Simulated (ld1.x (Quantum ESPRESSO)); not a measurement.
# A TM potential for bromine, from input to tests

Do these settings give a usable potential? It is generated, then checked for transferability, scattering, ghosts and hardness.

The numbers are computed with ld1.x (Quantum ESPRESSO) 7.5 (PBEsol, scalar-relativistic, spin-unpolarised reference atom).

## 1. Settings

Typed settings, in words:

```json
{
 "element": "bromine (Br, Z = 35)",
 "type": "norm-conserving Troullier–Martins (Kleinman–Bylander form)",
 "frozen core": "[Ar]",
 "valence charge": "17",
 "reference configuration": "3d10 4s2 4p5",
 "partial waves": "4s (bound): rc 1.25 bohr; 4p (bound): rc 1.55 bohr; 3d (bound): rc 0.80 bohr",
 "local potential": "all-electron potential smoothed inside 0.70 bohr (lloc = -1)",
 "core correction": "not asked for"
}
```

## 2. Generation

The input, Br.in:

```
 &input
   title='Br', zed=35., rel=1, dft='PBESOL', iswitch=3,
   config='[Ar] 3d10 4s2 4p5',
   nld=3, rlderiv=1.70, eminld=-7.0, emaxld=5.0, deld=0.02
 /
 &inputp
   pseudotype=2, tm=.true., lloc=-1, rcloc=0.70,
   nlcc=.false.,
   file_pseudopw='Br.UPF', file_wfcaegen='ae.wfc', file_wfcncgen='nc.wfc', file_beta='beta', file_chi='chi'
 /
3
4S  1  0   2.00   0.00  1.25  1.25  0.0
4P  2  1   5.00   0.00  1.55  1.55  0.0
3D  3  2  10.00   0.00  0.80  0.80  0.0
 &test
   configts(1)='3d10 4s2 4p5'
 /
```

Run with:

```console
$ ld1.x < Br.in > Br.out
```

What the program wrote to Br.out (without the banner and most projector matrices):

```text
     Program LD1 v.7.5
     --------------------------- All-electron run ----------------------------

     Br
     scalar relativistic calculation

     atomic number is 35.00
     dft =PBESOL   lsd =0 sic =0 latt =0  beta=0.20 tr2=1.0E-14
     Exchange-correlation= PBESOL
                           (   1   4  10   8   0   0   0)
     mesh =1213 r(mesh) =  98.95369 a.u. xmin = -7.00 dx = 0.01250
     1 Ry =  13.60569312 eV, c = 137.03599908

     n l     nl                  e(Ry)          e(Ha)          e(eV)
     1 0     1S 1( 2.00)      -978.1205      -489.0602    -13308.0068
     2 0     2S 1( 2.00)      -127.2866       -63.6433     -1731.8218
     2 1     2P 1( 6.00)      -112.2954       -56.1477     -1527.8567
     3 0     3S 1( 2.00)       -17.4656        -8.7328      -237.6322
     3 1     3P 1( 6.00)       -12.7341        -6.3670      -173.2562
     3 2     3D 1(10.00)        -4.9033        -2.4516       -66.7125
     4 0     4S 1( 2.00)        -1.4798        -0.7399       -20.1335
     4 1     4P 1( 5.00)        -0.5773        -0.2887        -7.8550

     final scf error:  7.4E-15 reached in  39 iterations

     Etot =   -5209.380599 Ry,   -2604.690299 Ha,  -70877.233786 eV

     Ekin =    5321.606074 Ry,    2660.803037 Ha,   72404.139158 eV
     Encl =  -12565.313761 Ry,   -6282.656881 Ha, -170959.803030 eV
     Eh   =    2215.008365 Ry,    1107.504183 Ha,   30136.724081 eV
     Exc  =    -180.681276 Ry,     -90.340638 Ha,   -2458.293996 eV

     normalization and overlap integrals

     s(1S/1S) =  1.000000  <r> =   0.0428  <r2> =    0.0025  r(max) =   0.0279
     s(2S/2S) =  1.000000  <r> =   0.1897  <r2> =    0.0424  r(max) =   0.1584
     s(2P/2P) =  1.000000  <r> =   0.1655  <r2> =    0.0335  r(max) =   0.1280
     s(3S/3S) =  1.000000  <r> =   0.5519  <r2> =    0.3504  r(max) =   0.4817
     s(3P/3P) =  1.000000  <r> =   0.5645  <r2> =    0.3734  r(max) =   0.4817
     s(3D/3D) =  1.000000  <r> =   0.5906  <r2> =    0.4330  r(max) =   0.4305
     s(4S/4S) =  1.000000  <r> =   1.6743  <r2> =    3.2196  r(max) =   1.4115
     s(4P/4P) =  1.000000  <r> =   2.1020  <r2> =    5.2139  r(max) =   1.6606

     ------------------------ End of All-electron run ------------------------

     --------------------- Generating NC pseudopotential ---------------------

      Generating local potential from pseudized AE potential:
      Matching radius rcloc =   0.7000

      Local pseudo, rcloc= 0.701 Estimated cut-off energy=    49.63 Ry

      Wfc   4S  rcut= 1.246  Using Troullier-Martins method

      Wfc   4P  rcut= 1.560  Using Troullier-Martins method

      Wfc   3D  rcut= 0.794  Using Troullier-Martins method

     ------------------- End of pseudopotential generation -------------------

     [... the all-electron block is printed once more ...]


     Computing logarithmic derivative in   1.69202
     Message from routine run_pseudo:
     Warning: convergence not achieved
     Computing logarithmic derivative in   1.69202
     Computing the partial wave expansion
     R is outside the sphere for l=    0 j= 0.00
     R is outside the sphere for l=    1 j= 0.00
     R is outside the sphere for l=    2 j= 0.00

     ---------------------- Testing the pseudopotential ----------------------

     Br
     scalar relativistic calculation

     atomic number is 35.00   valence charge is 17.00
     dft =PBESOL   lsd =0 sic =0 latt =0  beta=0.20 tr2=1.0E-14
     mesh =1213 r(mesh) =  98.95369 xmin = -7.00 dx = 0.01250

     n l     nl             e AE (Ry)        e PS (Ry)    De AE-PS (Ry)
     3 2     3D   1(10.00)       -4.90328       -4.90338        0.00010
     1 0     4S   1( 2.00)       -1.47978       -1.47979        0.00001
     2 1     4P   1( 5.00)       -0.57733       -0.57733        0.00000

     eps = 4.6E-12  iter =201

     Etot =   -5209.380599 Ry,   -2604.690299 Ha,  -70877.233786 eV
     Etotps =  -302.176818 Ry,    -151.088409 Ha,   -4111.325058 eV

     Ekin =     379.136513 Ry,     189.568257 Ha,    5158.415053 eV
     Encl =    -808.885409 Ry,    -404.442705 Ha,  -11005.446647 eV
     Ehrt =     256.738903 Ry,     128.369451 Ha,    3493.110723 eV
     Ecxc =     -30.554985 Ry,     -15.277493 Ha,    -415.721751 eV
     Epseu=     -98.611840 Ry,     -49.305920 Ha,   -1341.682435 eV

     ---------------------- End of pseudopotential test ----------------------
```

Wall time 6.3 s (1 thread, shared host). (Generation and the later configuration tests together.)

All-electron and pseudo partial waves u(r) = r·R(r), from the program's wave files:

```
r (bohr)   3d AE   3d PS
   0.078  0.1440  0.0420
   0.155  0.5369  0.2799
   0.232  0.9186  0.7097
   0.310  1.1708  1.1391
   0.388  1.2821  1.3698
   0.465  1.2881  1.3828
   0.542  1.2289  1.2788
   0.620  1.1327  1.1459
   0.698  1.0202  1.0213
   0.775  0.9057  0.9057
   0.852  0.7948  0.7948
   0.930  0.6903  0.6903
   1.008  0.5956  0.5956
   1.085  0.5124  0.5124
   1.162  0.4393  0.4393
   1.240  0.3747  0.3747
   1.318  0.3188  0.3188
   1.395  0.2713  0.2713
   1.472  0.2305  0.2305
   1.550  0.1951  0.1951
   1.628  0.1649  0.1649
   1.705  0.1396  0.1396
   1.782  0.1180  0.1180
   1.860  0.0995  0.0995
   1.938  0.0838  0.0838
   2.015  0.0708  0.0708
```

## 3. Testing the new file in other configurations

The input, Br.test.in:

```
 &input
   title='Br', zed=35., rel=1, dft='PBESOL', iswitch=2,
   config='[Ar] 3d10 4s2 4p5'
 /
 &test
   file_pseudo='Br.UPF', nconf=8,
   configts(1)='3d10 4s2 4p5',
   configts(2)='3d10 4s2 4p4',
   configts(3)='3d10 4s2 4p3',
   configts(4)='3d10 4s2 4p2',
   configts(5)='3d10 4s2 4p1',
   configts(6)='3d10 4s2 4p5.3',
   configts(7)='3d10 4s2 4p4.5',
   configts(8)='3d10 4s1 4p6'
 /
```

Run with:

```console
$ ld1.x < Br.test.in > Br.test.out
```

Br.test.out, the pseudopotential blocks, each with the warnings that came before it:

```text
     Warning: convergence not achieved
     ---------------------- Testing the pseudopotential ----------------------

     Br
     scalar relativistic calculation

     atomic number is 35.00   valence charge is 17.00
     dft =PBESOL   lsd =0 sic =0 latt =0  beta=0.20 tr2=1.0E-14
     mesh =1213 r(mesh) =  98.95369 xmin = -7.00 dx = 0.01250

     n l     nl             e AE (Ry)        e PS (Ry)    De AE-PS (Ry)
     3 2     3D   1(10.00)       -4.90328       -4.90338        0.00010
     1 0     4S   1( 2.00)       -1.47978       -1.47979        0.00001
     2 1     4P   1( 5.00)       -0.57733       -0.57733        0.00000

     eps = 3.7E-13  iter =201

     Etot =   -5209.380599 Ry,   -2604.690299 Ha,  -70877.233786 eV
     Etotps =  -302.176818 Ry,    -151.088409 Ha,   -4111.325058 eV

     Ekin =     379.136513 Ry,     189.568257 Ha,    5158.415052 eV
     Encl =    -808.885409 Ry,    -404.442705 Ha,  -11005.446647 eV
     Ehrt =     256.738903 Ry,     128.369451 Ha,    3493.110723 eV
     Ecxc =     -30.554985 Ry,     -15.277493 Ha,    -415.721751 eV
     Epseu=     -98.611840 Ry,     -49.305920 Ha,   -1341.682435 eV

     ---------------------- End of pseudopotential test ----------------------

     Warning: convergence not achieved
     ---------------------- Testing the pseudopotential ----------------------

     Br
     scalar relativistic calculation

     atomic number is 35.00   valence charge is 17.00
     dft =PBESOL   lsd =0 sic =0 latt =0  beta=0.20 tr2=1.0E-14
     mesh =1213 r(mesh) =  98.95369 xmin = -7.00 dx = 0.01250

     n l     nl             e AE (Ry)        e PS (Ry)    De AE-PS (Ry)
     3 2     3D   1(10.00)       -5.72650       -5.72381       -0.00269
     1 0     4S   1( 2.00)       -2.23456       -2.23494        0.00038
     2 1     4P   1( 4.00)       -1.28438       -1.28464        0.00026

     eps = 4.7E-13  iter =201

     Etot =   -5208.457936 Ry,   -2604.228968 Ha,  -70864.680322 eV
     Etotps =  -301.253859 Ry,    -150.626930 Ha,   -4098.767561 eV
     dEtot_ae =       0.922663 Ry
     dEtot_ps =       0.922959 Ry,   Delta E=      -0.000296 Ry

     Ekin =     378.801434 Ry,     189.400717 Ha,    5153.856060 eV
     Encl =    -794.945877 Ry,    -397.472939 Ha,  -10815.789659 eV
     Ehrt =     243.647715 Ry,     121.823857 Ha,    3314.996038 eV
     Ecxc =     -29.910770 Ry,     -14.955385 Ha,    -406.956756 eV
     Epseu=     -98.846360 Ry,     -49.423180 Ha,   -1344.873244 eV

     ---------------------- End of pseudopotential test ----------------------

     Warning: convergence not achieved
     ---------------------- Testing the pseudopotential ----------------------

     Br
     scalar relativistic calculation

     atomic number is 35.00   valence charge is 17.00
     dft =PBESOL   lsd =0 sic =0 latt =0  beta=0.20 tr2=1.0E-14
     mesh =1213 r(mesh) =  98.95369 xmin = -7.00 dx = 0.01250

     n l     nl             e AE (Ry)        e PS (Ry)    De AE-PS (Ry)
     3 2     3D   1(10.00)       -6.67260       -6.66214       -0.01046  !
     1 0     4S   1( 2.00)       -3.07656       -3.07711        0.00055
     2 1     4P   1( 3.00)       -2.07585       -2.07608        0.00022

     eps = 2.5E-12  iter =201

     Etot =   -5206.784285 Ry,   -2603.392143 Ha,  -70841.909142 eV
     Etotps =  -299.579630 Ry,    -149.789815 Ha,   -4075.988517 eV
     dEtot_ae =       2.596313 Ry
     dEtot_ps =       2.597188 Ry,   Delta E=      -0.000874 Ry

     Ekin =     378.298134 Ry,     189.149067 Ha,    5147.008316 eV
     Encl =    -779.023244 Ry,    -389.511622 Ha,  -10599.151194 eV
     Ehrt =     229.586641 Ry,     114.793320 Ha,    3123.685379 eV
     Ecxc =     -29.179896 Ry,     -14.589948 Ha,    -397.012716 eV
     Epseu=     -99.261264 Ry,     -49.630632 Ha,   -1350.518302 eV

     ---------------------- End of pseudopotential test ----------------------

     Warning: convergence not achieved
     Warning: n=1, l=0 expected 0 nodes, found 1
     Warning: n=2, l=1 expected 0 nodes, found 1
     ---------------------- Testing the pseudopotential ----------------------

     Br
     scalar relativistic calculation

     atomic number is 35.00   valence charge is 17.00
     dft =PBESOL   lsd =0 sic =0 latt =0  beta=0.20 tr2=1.0E-14
     mesh =1213 r(mesh) =  98.95369 xmin = -7.00 dx = 0.01250

     n l     nl             e AE (Ry)        e PS (Ry)    De AE-PS (Ry)
     3 2     3D   1(10.00)       -7.72184       -9.99833        2.27648  !
     1 0     4S   1( 2.00)       -3.98665       -5.94903        1.96238  !
     2 1     4P   1( 2.00)       -2.93419       -2.93419        0.00000

     eps = 1.2E-11  iter =201

     Etot =   -5204.284670 Ry,   -2602.142335 Ha,  -70807.900139 eV
     Etotps =  -295.251637 Ry,    -147.625818 Ha,   -4017.103161 eV
     dEtot_ae =       5.095929 Ry
     dEtot_ps =       6.925182 Ry,   Delta E=      -1.829253 Ry

     Ekin =     369.921169 Ry,     184.960584 Ha,    5033.033899 eV
     Encl =    -722.580063 Ry,    -361.290032 Ha,   -9831.202596 eV
     Ehrt =     185.754533 Ry,      92.877267 Ha,    2527.319177 eV
     Ecxc =     -26.802935 Ry,     -13.401468 Ha,    -364.672513 eV
     Epseu=    -101.544340 Ry,     -50.772170 Ha,   -1381.581128 eV

     ---------------------- End of pseudopotential test ----------------------

     Warning: convergence not achieved
     ---------------------- Testing the pseudopotential ----------------------

     Br
     scalar relativistic calculation

     atomic number is 35.00   valence charge is 17.00
     dft =PBESOL   lsd =0 sic =0 latt =0  beta=0.20 tr2=1.0E-14
     mesh =1213 r(mesh) =  98.95369 xmin = -7.00 dx = 0.01250

     n l     nl             e AE (Ry)        e PS (Ry)    De AE-PS (Ry)
     3 2     3D   1(10.00)       -8.86169       -9.00524        0.14355  !
     1 0     4S   1( 2.00)       -4.95126       -5.10802        0.15676  !
     2 1     4P   1( 1.00)       -3.84632       -4.29741        0.45109  !

     eps = 3.4E-02  iter =201

     Etot =   -5200.898930 Ry,   -2600.449465 Ha,  -70761.834802 eV
     Etotps =  -296.230926 Ry,    -148.115463 Ha,   -4030.427075 eV
     dEtot_ae =       8.481669 Ry
     dEtot_ps =       5.945892 Ry,   Delta E=       2.535777 Ry

     Ekin =     374.334398 Ry,     187.167199 Ha,    5093.078941 eV
     Encl =    -742.447271 Ry,    -371.223635 Ha,  -10101.509726 eV
     Ehrt =     200.170511 Ry,     100.085256 Ha,    2723.458549 eV
     Ecxc =     -27.585152 Ry,     -13.792576 Ha,    -375.315116 eV
     Epseu=    -100.703412 Ry,     -50.351706 Ha,   -1370.139724 eV

     ---------------------- End of pseudopotential test ----------------------

     Warning: convergence not achieved
     ---------------------- Testing the pseudopotential ----------------------

     Br
     scalar relativistic calculation

     atomic number is 35.00   valence charge is 17.00
     dft =PBESOL   lsd =0 sic =0 latt =0  beta=0.20 tr2=1.0E-14
     mesh =1213 r(mesh) =  98.95369 xmin = -7.00 dx = 0.01250

     n l     nl             e AE (Ry)        e PS (Ry)    De AE-PS (Ry)
     3 2     3D   1(10.00)       -4.68522       -4.68549        0.00027
     1 0     4S   1( 2.00)       -1.27510       -1.27502       -0.00008
     2 1     4P   1( 5.30)       -0.38590       -0.38584       -0.00006

     eps = 5.8E-12  iter =201

     Etot =   -5209.524788 Ry,   -2604.762394 Ha,  -70879.195587 eV
     Etotps =  -302.321020 Ry,    -151.160510 Ha,   -4113.287021 eV
     dEtot_ae =      -0.144190 Ry
     dEtot_ps =      -0.144202 Ry,   Delta E=       0.000012 Ry

     Ekin =     379.202173 Ry,     189.601086 Ha,    5159.308395 eV
     Encl =    -812.590045 Ry,    -406.295022 Ha,  -11055.850785 eV
     Ehrt =     260.366190 Ry,     130.183095 Ha,    3542.462476 eV
     Ecxc =     -30.724071 Ry,     -15.362036 Ha,    -418.022283 eV
     Epseu=     -98.575266 Ry,     -49.287633 Ha,   -1341.184825 eV

     ---------------------- End of pseudopotential test ----------------------

     Warning: convergence not achieved
     ---------------------- Testing the pseudopotential ----------------------

     Br
     scalar relativistic calculation

     atomic number is 35.00   valence charge is 17.00
     dft =PBESOL   lsd =0 sic =0 latt =0  beta=0.20 tr2=1.0E-14
     mesh =1213 r(mesh) =  98.95369 xmin = -7.00 dx = 0.01250

     n l     nl             e AE (Ry)        e PS (Ry)    De AE-PS (Ry)
     3 2     3D   1(10.00)       -5.29780       -5.29700       -0.00080
     1 0     4S   1( 2.00)       -1.84461       -1.84480        0.00019
     2 1     4P   1( 4.50)       -0.91882       -0.91895        0.00013

     eps = 6.1E-12  iter =201

     Etot =   -5209.007714 Ry,   -2604.503857 Ha,  -70872.160430 eV
     Etotps =  -301.803832 Ry,    -150.901916 Ha,   -4106.250320 eV
     dEtot_ae =       0.372885 Ry
     dEtot_ps =       0.372986 Ry,   Delta E=      -0.000102 Ry

     Ekin =     378.990636 Ry,     189.495318 Ha,    5156.430291 eV
     Encl =    -802.195702 Ry,    -401.097851 Ha,  -10914.428548 eV
     Ehrt =     250.354531 Ry,     125.177266 Ha,    3406.246922 eV
     Ecxc =     -30.246401 Ry,     -15.123201 Ha,    -411.523251 eV
     Epseu=     -98.706896 Ry,     -49.353448 Ha,   -1342.975734 eV

     ---------------------- End of pseudopotential test ----------------------

     Warning: convergence not achieved
     ---------------------- Testing the pseudopotential ----------------------

     Br
     scalar relativistic calculation

     atomic number is 35.00   valence charge is 17.00
     dft =PBESOL   lsd =0 sic =0 latt =0  beta=0.20 tr2=1.0E-14
     mesh =1213 r(mesh) =  98.95369 xmin = -7.00 dx = 0.01250

     n l     nl             e AE (Ry)        e PS (Ry)    De AE-PS (Ry)
     3 2     3D   1(10.00)       -5.01674       -5.02457        0.00783  !
     1 0     4S   1( 1.00)       -1.53804       -1.53874        0.00069
     2 1     4P   1( 6.00)       -0.62129       -0.62145        0.00016

     eps = 5.1E-12  iter =201

     Etot =   -5208.470972 Ry,   -2604.235486 Ha,  -70864.857684 eV
     Etotps =  -301.266882 Ry,    -150.633441 Ha,   -4098.944746 eV
     dEtot_ae =       0.909627 Ry
     dEtot_ps =       0.909936 Ry,   Delta E=      -0.000309 Ry

     Ekin =     380.386075 Ry,     190.193038 Ha,    5175.416209 eV
     Encl =    -806.726139 Ry,    -403.363069 Ha,  -10976.068275 eV
     Ehrt =     255.159859 Ry,     127.579930 Ha,    3471.626740 eV
     Ecxc =     -30.448781 Ry,     -15.224391 Ha,    -414.276776 eV
     Epseu=     -99.637897 Ry,     -49.818948 Ha,   -1355.642643 eV

     ---------------------- End of pseudopotential test ----------------------
```

2 tests gave no usable energy difference (3d10 4s2 4p2; 3d10 4s2 4p1).

Energies count from the reference configuration 3d10 4s2 4p5; the error is all-electron less pseudo. A star marks tests that logged a warning.

| valence configuration | charge | ΔE all-electron (eV) | error AE − PS (meV) |
| --- | --- | --- | --- |
| 3d10 4s2 4p4 * | +1 | 12.553 | -4.0 |
| 3d10 4s2 4p3 * | +2 | 35.325 | -12 |
| 3d10 4s2 4p5.3 * | -0.3 | -1.962 | +0.2 |
| 3d10 4s2 4p4.5 * | +0.5 | 5.073 | -1.4 |
| 3d10 4s1 4p6 * | 0 | 12.376 | -4.2 |

## 4. Does it scatter like the atom?

Taken from the files of the generation run. The phase is arctan(r·u′/u) with u = r·R, unwrapped, with energies in Ry. A pole is an energy at which the radial function vanishes at the test radius. The pseudo phase is shifted by a multiple of π to meet the all-electron one at the reference energy. Levels narrower than the energy grid can be missing from the poles. The last column is the largest difference on the grid between −1 and +1 Ry.

| channel | radius (bohr) | reference (Ry) | poles AE | poles PS | window around the reference with phases within 0.05 rad (Ry) | largest difference near zero (rad) |
| --- | --- | --- | --- | --- | --- | --- |
| s | 1.69 | -1.48 | 2.51 | 2.26 | below 4.7 | 0.007 |
| p | 1.69 | -0.58 | 4.49 | -3.70, 4.54 | above -3.4 | 0.004 |
| d | 1.69 | -4.90 | -4.81 | -4.81 | the whole range | 0.009 |

Phases (rad) along the scan:

```
E (Ry)    d AE    d PS    s AE    s PS
 -7.00   1.333   1.333   1.278   1.276
 -6.48   1.317   1.317   1.257   1.255
 -5.96   1.292   1.292   1.232   1.229
 -5.44   1.229   1.229   1.200   1.197
 -4.92  -1.198  -1.199   1.158   1.155
 -4.40  -1.758  -1.758   1.101   1.097
 -3.88  -1.809  -1.809   1.018   1.014
 -3.36  -1.839  -1.839   0.890   0.886
 -2.84  -1.866  -1.866   0.674   0.669
 -2.32  -1.894  -1.894   0.287   0.283
 -1.80  -1.927  -1.926  -0.290  -0.291
 -1.28  -1.967  -1.966  -0.794  -0.794
 -0.76  -2.018  -2.016  -1.091  -1.093
 -0.24  -2.086  -2.083  -1.260  -1.263
  0.28  -2.183  -2.179  -1.365  -1.370
  0.80  -2.331  -2.322  -1.436  -1.443
  1.32  -2.570  -2.553  -1.488  -1.498
  1.84  -2.956  -2.925  -1.529  -1.541
  2.36  -3.458  -3.419  -1.562  -1.577
  2.88  -3.887  -3.855  -1.591  -1.610
  3.40  -4.162  -4.138  -1.616  -1.641
  3.92  -4.330  -4.313  -1.639  -1.671
  4.44  -4.439  -4.426  -1.661  -1.704
  4.96  -4.516  -4.504  -1.683  -1.742
```

## 5. Cutoff and ghost test in a Bessel basis

This step uses the generator's waves and projectors in a separate script. Basis: spherical Bessel functions vanishing at 20 bohr, q² up to the cutoff; potential fixed at the reference.

All-electron valence levels (Ry): 4s -1.4798, 4p -0.5773, 3d -4.9033. The lowest levels of each channel (Ry) by cutoff; the last column sums, over occupied levels, occupation times the distance from the level at 400 Ry. A positive value at high cutoff is not a bound level.

```
cutoff (Ry)      s #1     s #2     p #1     p #2     d #1    f #1  Σ f·Δε (mRy)
          8   -1.4083  -0.0345  -0.5647   0.0330   0.0706  0.1180       49938.6
         25   -6.6887  -1.4418  -0.5757   0.0328   0.0227  0.1180       49336.8
         50  -19.7379  -1.4770  -0.5773   0.0327  -0.4897  0.1180       44135.1
        100  -24.4166  -1.4793  -2.8475  -0.5773  -1.7829  0.1180       31198.7
        180  -25.1728  -1.4797  -3.6711  -0.5773  -4.0303  0.1180        8723.2
        400  -25.2056  -1.4798  -3.7227  -0.5773  -4.9026  0.1180           0.0
```

The sum stays within 10 mRy only somewhere over 300 Ry and within 1 mRy only somewhere over 300 Ry. The sum leaves out empty levels, which can need more. Ghost test: ghost states, bound below the all-electron valence or empty levels of the same l: s at -342.9 eV, p at -50.6 eV.

## 6. Summary of results

| quantity | value |
| --- | --- |
| cutoffs for 10 and 1 mRy, occupied levels | over 300 Ry and over 300 Ry |
| bound ghosts | s at -342.94 eV, p at -50.65 eV |
| largest test error (AE − PS) | -12 meV, for 3d10 4s2 4p3 (one of 8 tests with a warning) (2 tests unsolved) |
| largest phase difference near zero energy, channels read | 0.009 rad |

What this shows: It has a bound ghost (s, p), a state that the atom doesn't have, and that rules the file out. The worst unpolarised test, 3d10 4s2 4p3, is off by 12 meV on 35.3 eV; by total energies transferability rates as good where solved. Atomic tests can pass in spite of a ghost, since they solve only for the levels asked. Of the tests 2 gave no usable energy difference, which is a warning in itself. The potential is very hard: the looser tolerance needs over 300 Ry. The slowest occupied level is 3d: taken alone it needs over 300 Ry to come within 1 mRy, against 90 Ry for 4s. Near zero energy the phases of the channels with partial waves agree within 0.009 rad. The pseudo curves have a pole with no partner nearby in the atom's: p at -3.70 Ry. These are tests on the free atom; a crystal test is still owed.
